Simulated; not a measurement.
# A two-dimensional sheet of NbTeS of the 1T type: thickness against lattice constant, part 2 of 2

Aim: map the energy of a two-dimensional sheet of NbTeS of the 1T type (3 atoms in the cell) over two coordinates, and find its wells, ridges and stiffness.

DFT PBE+D3(BJ), scalar-relativistic, plane waves, PAW.

## 10. Grid point (3.580 Å, 3.385 Å)

The input, input.yaml:

```yaml
crystal:
  lattice:
    - [3.58, 0.0, 0.0]
    - [-1.79, 3.1003709456, 0.0]
    - [0.0, 0.0, 32.0]
  atoms:
    - { symbol: Nb, position: [0.0, 0.0, 0.5057002848] }
    - { symbol: S, position: [0.3333333333, 0.6666666667, 0.5500400687] }
    - { symbol: Te, position: [0.6666666667, 0.3333333333, 0.4442588187] }
  periodic: [true, true, false]
basis:
  ecutwfc: 420
kpoints:
  mp_grid: { grid: [15, 15, 1] }
hamiltonian:
  xc: pbe
  dispersion: d3bj
scf:
  occupations: { method: gaussian, width: 0.1 }
output:
  forces: true
  stress: true
  eigenvalues: true
```

On the command line:

```bash
> dft run input.yaml --threads 1 --pin off --max-ram 3072MiB --backend cpu --events-out ev --progress --plain --runs-dir out
```

The log of the run:

```text
Warning: RAYON_NUM_THREADS=1 ignored (pool sized by the plan → 1); use --threads N
Engine: dft, aarch64-unknown-linux-gnu
Pseudopotentials: kind: paw
Pseudopotential: Nb, paw, valence charge 13, recommended cutoff 420 eV (normal), Nb.paw
Pseudopotential: S, paw, valence charge 6, recommended cutoff 420 eV (normal), S.paw
Pseudopotential: Te, paw, valence charge 16, recommended cutoff 420 eV (normal), Te.paw
Functional definition: PBE
  parameter kappa = 0.804
  parameter beta = 0.06672455060314922
  exchange = pbe_x(kappa = kappa, mu = beta*pi^2/3)
  correlation = pbe_c(beta = beta)
Crystal: 3 atoms, lattice volume = 355.178 Å³
Basis set: ecut = 420 eV, 6797 PW (Γ), exchange–correlation on 48×48×432 points (8 copies of the dense FFT grid, shifted against one another)
Bands: 22, of which v1, the nominal top of the filled ones, is band 18 counted from 1 (17 counted from 0)
Symmetry: 6 space group operations
Space group: P3m1 (ITA 156), of the structure as read, at distance tolerance 7.1e-5 Å
k-points: 27 of 225 (time reversal used)
Non-local potential: Nb, projectors of the file, l = 0: 3, l = 1: 2, l = 2: 2, l = 3: 1
Non-local potential: S, projectors of the file, l = 0: 2, l = 1: 2, l = 2: 2
Non-local potential: Te, projectors of the file, l = 0: 2, l = 1: 2, l = 2: 2, l = 3: 2
PAW form: soft (Blöchl's): semilocal exchange-correlation on the pseudo side does not see the compensation charge
PAW one-centre angular grid: Nb, 590 points (default); XC on 64 Gauss nodes
PAW one-centre angular grid: S, 110 points (default); XC on 64 Gauss nodes
PAW one-centre angular grid: Te, 590 points (default); XC on 64 Gauss nodes
Initial density: superposition of atomic densities (neutral atoms: chi_scale 0, normalization atom), corrected by the library's trained network
Initial wavefunctions: pseudopotential atomic-orbital guess
Functional: x = pbe(κ = 0.804, μ = 0.2195149727645171), c = pbe(β = 0.06672455060314922)
SCF iter   1: F=—  HF=-12437.387489 eV  |F-HF|=—  |Δ(HF+E_count)|=         —  Δρ=2.11e-3  dr2=2.27e-1  ethr=1.77e-3  ⟨swp⟩=13.4  Hψ=4725  notcnv=0
preconditioner: auto → LDOS  [metal: Δε(μ)=0.038 eV  Ē_g=7.133 eV  σ=0.100 eV  W_gap=0.21  n_scr=18 (ndim 8)  ℏωp=8.1 eV  f_vac=0.769  D(μ)=3.52/eV (n_scr^D=12)  β→1.0]
SCF iter   2: F=—  HF=-12437.374311 eV  |F-HF|=—  |Δ(HF+E_count)|=   1.32e-2  Δρ=1.06e-3  dr2=1.53e-2  ethr=6.47e-4  ⟨swp⟩=2.2  Hψ=944  notcnv=0  defer=2
SCF iter   3: F=—  HF=-12437.372611 eV  |F-HF|=—  |Δ(HF+E_count)|=   1.70e-3  Δρ=5.30e-4  dr2=3.88e-3  ethr=4.37e-5  ⟨swp⟩=3.6  Hψ=1197  notcnv=0  defer=2
SCF iter   4: F=—  HF=-12437.372272 eV  |F-HF|=—  |Δ(HF+E_count)|=   3.39e-4  Δρ=1.98e-4  dr2=2.91e-4  ethr=1.11e-5  ⟨swp⟩=3.5  Hψ=1273  notcnv=0  defer=2
SCF iter   5: F=—  HF=-12437.372249 eV  |F-HF|=—  |Δ(HF+E_count)|=   2.32e-5  Δρ=6.24e-5  dr2=1.89e-5  ethr=8.32e-7  ⟨swp⟩=3.0  Hψ=1156  notcnv=0  defer=2
SCF iter   6: F=—  HF=-12437.372342 eV  |F-HF|=—  |Δ(HF+E_count)|=   9.28e-5  Δρ=1.78e-5  dr2=1.57e-6  ethr=5.41e-8  ⟨swp⟩=3.8  Hψ=1350  notcnv=0  defer=2
SCF iter   7: F=—  HF=-12437.372344 eV  |F-HF|=—  |Δ(HF+E_count)|=   1.75e-6  Δρ=6.05e-6  dr2=1.67e-7  ethr=4.50e-9  ⟨swp⟩=2.8  Hψ=1060  notcnv=0  defer=2
SCF iter   8: F=-12437.372344 eV  HF=-12437.372344 eV  |F-HF|=6.38e-8  |Δ(HF+E_count)|=   1.30e-7  Δρ=1.51e-6  dr2=1.29e-8  ethr=2.86e-10  ⟨swp⟩=12.2  Hψ=3503  notcnv=0
SCF 1 converged in 8 iterations: F = -12437.372344 eV  dr2 = 1.29e-8
SCF converged after 8 iterations
Free energy (F): -12437.372344 eV
Harris-Foulkes:  -12437.372344 eV  (|F-HF|=6.38e-8)
Internal energy: -12437.354996 eV  (E = F + TS)
E sigma→0 (E₀):  -12437.363670 eV
Entropy (-TS):   -0.017348 eV (-5.783 meV/atom)
Fermi energy:    -4.818902 eV
--- Per-component energies (eV) ---
  E_band       = -926.050596
  E_kinetic    = 677.890742
  E_local      = -66010.602564  (includes V_loc(G=0)·N_el)
  E_nonlocal   = -162.593407
  E_hartree    = 32732.004839
  E_xc         = -395.566662
  E_vxc        = -402.672472  (∫ρ·V_xc dr)
  E_paw        = -8335.839683  (= ΣΔE_a)
  E_vpaw       = -492.070976  (= ΣTr[D̂ρ^β])
  E_aug_tail   = -0.000190  (compensation charges beyond the density's cutoff)
  E_ewald      = 29058.340531
  E_disp       = -0.988602  (pairwise vdW)
  E_smearing   = -0.017348  (= −TS)
  E_closure    = -0.000000  (closes the sum)
  Σ components = -12437.372344   (vs F -12437.372344, Δ=0.00e0)
--- Forces (eV/Å), atoms counted from 1 ---
  atom   1  Nb    -0.00000000    -0.00000000     0.08929242
  atom   2  S     -0.00000000    -0.00000000    -0.50828782
  atom   3  Te     0.00000000     0.00000000     0.41900345
  max |Σ_I F_I| component: 8.05e-6 eV/Å
--- 2D stress c σ (N/m, compression-positive) ---
       -3.405311       0.000000       0.000000
        0.000000      -3.405311       0.000000
        0.000000       0.000000       0.000000
  P = ½ c Tr σ = -3.4053 N/m
--- Band table (eV; the first three rows and the last of 27) ---
  k-point 0: bands = ["-60.4955", "-41.7121", "-41.7121", "-41.6508", "-41.6508", "-41.6310", "-36.5226", "-36.4982", "-36.4982", "-18.2133", "-16.9866", "-9.9328", "-8.1039", "-8.1039", "-7.3373", "-4.8649", "-4.8649", "-4.3921", "-4.2256", "-4.2256", "-1.2175", "-1.2175"]
  k-point 1: bands = ["-60.4949", "-41.7121", "-41.7114", "-41.6511", "-41.6509", "-41.6306", "-36.5209", "-36.5060", "-36.4999", "-18.1739", "-16.9524", "-9.8695", "-8.2979", "-8.0856", "-7.1717", "-5.2352", "-5.0730", "-4.6000", "-4.0211", "-3.9436", "-1.5322", "-1.2796"]
  k-point 2: bands = ["-60.4933", "-41.7122", "-41.7093", "-41.6520", "-41.6512", "-41.6296", "-36.5286", "-36.5154", "-36.5049", "-18.0637", "-16.8481", "-9.6884", "-8.6349", "-8.0419", "-6.9427", "-6.0671", "-5.3923", "-4.7349", "-3.7628", "-3.7229", "-2.0074", "-1.4023"]
  k-point 26: bands = ["-60.4805", "-41.7037", "-41.7019", "-41.6565", "-41.6556", "-41.6217", "-36.6269", "-36.6171", "-36.4759", "-17.3207", "-15.3461", "-9.3518", "-9.2552", "-9.2084", "-7.9420", "-7.8767", "-7.6203", "-3.9247", "-3.8284", "-3.8033", "-1.8069", "-1.1013"]
```

Wall time 20 s (1 thread of Arm Neoverse V2, shared host); peak memory 0.54 GiB.

Read from this run: work function 5.27 eV (top face), 4.37 eV (bottom face).

## 11. All points together

49 points were computed. Energies in meV/atom, from the lowest computed point:

| thickness: height of S2 above Te3, all heights scaled alike (Å) ↓, lattice constant a of the sheet (both vectors scaled alike) (Å) → | 3.347 | 3.394 | 3.440 | 3.487 | 3.533 | 3.580 | 3.626 |
| --- | --- | --- | --- | --- | --- | --- | --- |
| 3.561 | 37 | 23 | 20 | 29 | 47 | 74 | 109 |
| 3.503 | 37 | 17 | 9 | 13 | 27 | 51 | 83 |
| 3.444 | 43 | 17 | 4 | 3 | 13 | 33 | 61 |
| 3.385 | 57 | 24 | 6 | 0 | 5 | 21 | 46 |
| 3.327 | 77 | 39 | 15 | 3 | 4 | 15 | 36 |
| 3.268 | 107 | 62 | 32 | 14 | 10 | 16 | 32 |
| 3.209 | 147 | 93 | 57 | 34 | 23 | 24 | 36 |

The work function of the top face (eV) at each point:

| thickness: height of S2 above Te3, all heights scaled alike (Å) ↓, lattice constant a of the sheet (both vectors scaled alike) (Å) → | 3.347 | 3.394 | 3.440 | 3.487 | 3.533 | 3.580 | 3.626 |
| --- | --- | --- | --- | --- | --- | --- | --- |
| 3.561 | 5.30 | 5.29 | 5.30 | 5.32 | 5.34 | 5.36 | 5.39 |
| 3.503 | 5.24 | 5.25 | 5.26 | 5.28 | 5.30 | 5.33 | 5.36 |
| 3.444 | 5.19 | 5.20 | 5.22 | 5.24 | 5.27 | 5.30 | 5.33 |
| 3.385 | 5.14 | 5.16 | 5.18 | 5.21 | 5.24 | 5.27 | 5.30 |
| 3.327 | 5.10 | 5.12 | 5.15 | 5.18 | 5.21 | 5.24 | 5.27 |
| 3.268 | 5.06 | 5.09 | 5.12 | 5.15 | 5.18 | 5.21 | 5.25 |
| 3.209 | 5.02 | 5.06 | 5.09 | 5.12 | 5.15 | 5.19 | 5.22 |

## 12. Outcome

What follows sums up all 2 parts.

| quantity | value |
| --- | --- |
| lowest point | (3.487 Å, 3.385 Å) |
| highest computed point | (3.347 Å, 3.209 Å), 147 meV/atom above the lowest |
| lowest point against the relaxed sheet | -0.000 eV |
| work function of the top face (eV) | 5.02 at (3.347 Å, 3.209 Å) to 5.39 at (3.626 Å, 3.561 Å); 5.21 at the lowest point |
| time for all points | 16 min on 1 thread, shared host |

In words: The lowest computed point is at (3.487 Å, 3.385 Å). The grid shows no other well, apart from its symmetry copies. The highest computed point, (3.347 Å, 3.209 Å), lies 147 meV/atom above the lowest. Round the minimum the valley is somewhat tilted: raising the first coordinate shifts the best value of the second coordinate downwards (coupling k₁₂/√(k₁₁k₂₂) about 0.6). The runs treat Te without spin-orbit coupling. Spin polarisation is off in the runs that give these values; a magnetic solution could lie lower.
